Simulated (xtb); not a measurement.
# C2H4FGeP (SMILES C#[C][GeH]([F])[PH2]): GFN2-xTB

What is the energy change on altering one bond length of C2H4FGeP at GFN2-xTB? 

Program for the calculation: xtb 6.7.1.

17 further runs of the same task are left out: 17 set aside as unsound or not needed.

### 1 The molecule

The species is C2H4FGeP (9 atoms), meant as a singlet with charge 0. SMILES: `C#[C][GeH]([F])[PH2]`. The shape comes from GFN2-xTB, which is rough for such elements, and wasn't checked as a minimum. This is one conformer, not always the lowest.

Bond lengths: C1–C2 1.203 Å, C2–Ge3 1.919 Å, Ge3–F4 1.768 Å, Ge3–P5 2.311 Å, C1–H6 1.054 Å, Ge3–H7 1.518 Å, P5–H8 1.393 Å, P5–H9 1.392 Å. Some angles: C1–C2–Ge3 176.9°, C2–Ge3–F4 102.2°, C2–Ge3–P5 117.4°, F4–Ge3–P5 106.1°, C2–C1–H6 178.3°, C2–Ge3–H7 108.3°, F4–Ge3–H7 100.0°, P5–Ge3–H7 119.8°, Ge3–P5–H8 90.9°, Ge3–P5–H9 91.8°.

### 2 Energy and gradient at GFN2-xTB

mol.xyz

```xyz
9
C2H4FGeP
C     -0.763160     1.575060     1.671040
C     -0.218740     0.666520     1.101510
Ge     0.595370    -0.759070     0.108120
F     -0.241750    -2.180690     0.742820
P      0.261510    -0.787980    -2.178750
H     -1.236940     2.355740     2.196760
H      1.985730    -0.997900     0.669900
H     -1.067440    -0.404050    -2.010620
H      0.685420     0.532370    -2.300780
```

On the command line:

```
$ xtb mol.xyz --grad -u 0 > out.txt 2> xtb.err
```

Log:

```text
* xtb version 6.7.1
[...]
          :  # basis functions                  36          :
[...]
          :  # electrons                        28          :
[...]
          :  Hamiltonian                  GFN2-xTB          :
[...]
          :  net charge                          0          :
          :  unpaired electrons                  0          :
[...]
   *** convergence criteria satisfied after 12 iterations ***
[...]
         ::                     SUMMARY                     ::
         :::::::::::::::::::::::::::::::::::::::::::::::::::::
         :: total energy             -15.465553560003 Eh    ::
         :: gradient norm              0.000786384084 Eh/a0 ::
         :: HOMO-LUMO gap              4.740653597052 eV    ::
         ::.................................................::
         :: SCC energy               -15.637382850413 Eh    ::
         :: -> isotropic ES            0.011141399379 Eh    ::
         :: -> anisotropic ES         -0.000756796189 Eh    ::
         :: -> anisotropic XC          0.009565517978 Eh    ::
         :: -> dispersion             -0.005831350065 Eh    ::
         :: repulsion energy           0.171829290410 Eh    ::
         :: add. restraining           0.000000000000 Eh    ::
         :: total charge              -0.000000000000 e     ::
         :::::::::::::::::::::::::::::::::::::::::::::::::::::
[...]
        14        2.0000           -0.4084970             -11.1158 (HOMO)
        15                         -0.2342811              -6.3751 (LUMO)
[...]
     #   Z          covCN         q      C6AA      α(0)
     1   6 C        1.910    -0.069    32.994     9.277
     2   6 C        1.875    -0.063    32.834     9.255
     3  32 Ge       3.485     0.265   169.125    23.492
     4   9 F        0.714    -0.299    12.318     4.144
     5  15 P        2.896    -0.037   161.945    22.866
     6   1 H        0.928     0.091     1.870     2.138
     7   1 H        0.933    -0.003     3.105     2.755
     8   1 H        0.977     0.068     2.102     2.266
     9   1 H        0.977     0.047     2.356     2.399
[...]
     #   Z sym  total        # sym  WBO       # sym  WBO       # sym  WBO
 ---------------------------------------------------------------------------
     1   6 C    3.972 --     2 C    2.893     6 H    0.960
     2   6 C    3.957 --     1 C    2.893     3 Ge   0.870
     3  32 Ge   3.819 --     4 F    1.070     5 P    0.931     2 C    0.870
                             7 H    0.783
     4   9 F    1.187 --     3 Ge   1.070
     5  15 P    3.094 --     9 H    0.956     8 H    0.947     3 Ge   0.931
                             7 H    0.105
     6   1 H    0.987 --     1 C    0.960
     7   1 H    1.000 --     3 Ge   0.783     5 P    0.105
     8   1 H    0.995 --     5 P    0.947
     9   1 H    0.998 --     5 P    0.956
 ---------------------------------------------------------------------------
[...]
molecular dipole:
                 x           y           z       tot (Debye)
 q only:        0.243       1.025      -0.652
   full:        0.186       1.330      -0.563       3.702
molecular quadrupole (traceless):
[...]
          | TOTAL ENERGY              -15.465553560003 Eh   |
          | GRADIENT NORM               0.000786384084 Eh/α |
          | HOMO-LUMO GAP               4.740653597052 eV   |
           -------------------------------------------------
[...]
```

Standard error:

```text
normal termination of xtb
```

Run time: 0.029 s. Hardware: 1 thread of Intel Xeon Platinum 8488C (Sapphire Rapids), shared host.

### 3 The distorted shape, same level

in.coord

```
$coord angs
    -0.8267450     1.3770110     1.6893440  C
    -0.2823250     0.4684710     1.1198140  C
     0.5317850    -0.9571190     0.1264240  Ge
    -0.3053350    -2.3787390     0.7611240  F
     0.1979250    -0.9860290    -2.1604460  P
    -1.3005250     2.1576910     2.2150640  H
     1.9221450    -1.1959490     0.6882040  H
    -1.1310250    -0.6020990    -1.9923160  H
     0.6854200     0.5323700    -2.3007800  H
$end
```

On the command line:

```
$ xtb in.coord --grad --gfn 2 > run.log 2> xtb.err
```

Log:

```text
* xtb version 6.7.1
[...]
          :  # basis functions                  36          :
[...]
          :  # electrons                        28          :
[...]
          :  Hamiltonian                  GFN2-xTB          :
[...]
          :  net charge                          0          :
          :  unpaired electrons                  0          :
[...]
   *** convergence criteria satisfied after 12 iterations ***
[...]
         ::                     SUMMARY                     ::
         :::::::::::::::::::::::::::::::::::::::::::::::::::::
         :: total energy             -15.455817862051 Eh    ::
         :: gradient norm              0.055931632178 Eh/a0 ::
         :: HOMO-LUMO gap              4.477055814028 eV    ::
         ::.................................................::
         :: SCC energy               -15.619952090454 Eh    ::
         :: -> isotropic ES            0.011078300488 Eh    ::
         :: -> anisotropic ES         -0.001235883908 Eh    ::
         :: -> anisotropic XC          0.010319391215 Eh    ::
         :: -> dispersion             -0.005909318834 Eh    ::
         :: repulsion energy           0.164134228403 Eh    ::
         :: add. restraining           0.000000000000 Eh    ::
         :: total charge               0.000000000000 e     ::
         :::::::::::::::::::::::::::::::::::::::::::::::::::::
[...]
        14        2.0000           -0.4073093             -11.0834 (HOMO)
        15                         -0.2427805              -6.6064 (LUMO)
[...]
     #   Z          covCN         q      C6AA      α(0)
     1   6 C        1.910    -0.070    33.022     9.281
     2   6 C        1.875    -0.064    32.856     9.258
     3  32 Ge       3.485     0.260   169.224    23.499
     4   9 F        0.714    -0.302    12.354     4.150
     5  15 P        2.848     0.035   158.813    22.649
     6   1 H        0.928     0.090     1.879     2.144
     7   1 H        0.933    -0.005     3.147     2.774
     8   1 H        0.977     0.068     2.105     2.267
     9   1 H        0.930    -0.012     3.276     2.830
[...]
     #   Z sym  total        # sym  WBO       # sym  WBO       # sym  WBO
 ---------------------------------------------------------------------------
     1   6 C    3.973 --     2 C    2.894     6 H    0.960
     2   6 C    3.957 --     1 C    2.894     3 Ge   0.869
     3  32 Ge   3.844 --     4 F    1.064     5 P    0.944     2 C    0.869
                             7 H    0.783
     4   9 F    1.183 --     3 Ge   1.064
     5  15 P    3.086 --     8 H    0.946     3 Ge   0.944     9 H    0.937
                             7 H    0.105
     6   1 H    0.987 --     1 C    0.960
     7   1 H    1.000 --     3 Ge   0.783     5 P    0.105
     8   1 H    0.995 --     5 P    0.946
     9   1 H    1.000 --     5 P    0.937
 ---------------------------------------------------------------------------
[...]
molecular dipole:
                 x           y           z       tot (Debye)
 q only:        0.193       0.870      -0.709
   full:        0.129       1.179      -0.550       3.324
molecular quadrupole (traceless):
[...]
          | TOTAL ENERGY              -15.455817862051 Eh   |
          | GRADIENT NORM               0.055931632178 Eh/α |
          | HOMO-LUMO GAP               4.477055814028 eV   |
           -------------------------------------------------
[...]
```

Standard error:

```text
normal termination of xtb
```

Wall time 0.029 s (1 thread of Intel Xeon Platinum 8488C (Sapphire Rapids), shared host).

### 4 Results

Level: GFN2-xTB.

| quantity | value |
| --- | --- |
| first shape: total energy | -15.46555 Eh |
| first shape: dipole moment | 3.70 D |
| first shape: HOMO energy | -11.12 eV |
| first shape: LUMO energy | -6.38 eV |
| first shape: HOMO–LUMO gap | 4.74 eV |
| first shape: dispersion energy | -15.31 kJ/mol |
| first shape: largest force on an atom | 0.026 eV/Å |
| first shape: mean polarisability (D4 model) | 78.6 bohr³ |
| distorted shape: total energy | -15.45582 Eh |
| distorted shape: dipole moment | 3.32 D |
| distorted shape: HOMO energy | -11.08 eV |
| distorted shape: LUMO energy | -6.61 eV |
| distorted shape: HOMO–LUMO gap | 4.48 eV |
| distorted shape: dispersion energy | -15.51 kJ/mol |
| distorted shape: largest force on an atom | 2.068 eV/Å |
| distorted shape: mean polarisability (D4 model) | 78.9 bohr³ |
| energy change with the P5–H9 bond stretched from 1.392 to 1.601 Å | 0.265 eV |

With the P5–H9 bond stretched from 1.392 to 1.601 Å the energy rises by 0.26 eV (6.1 kcal/mol).
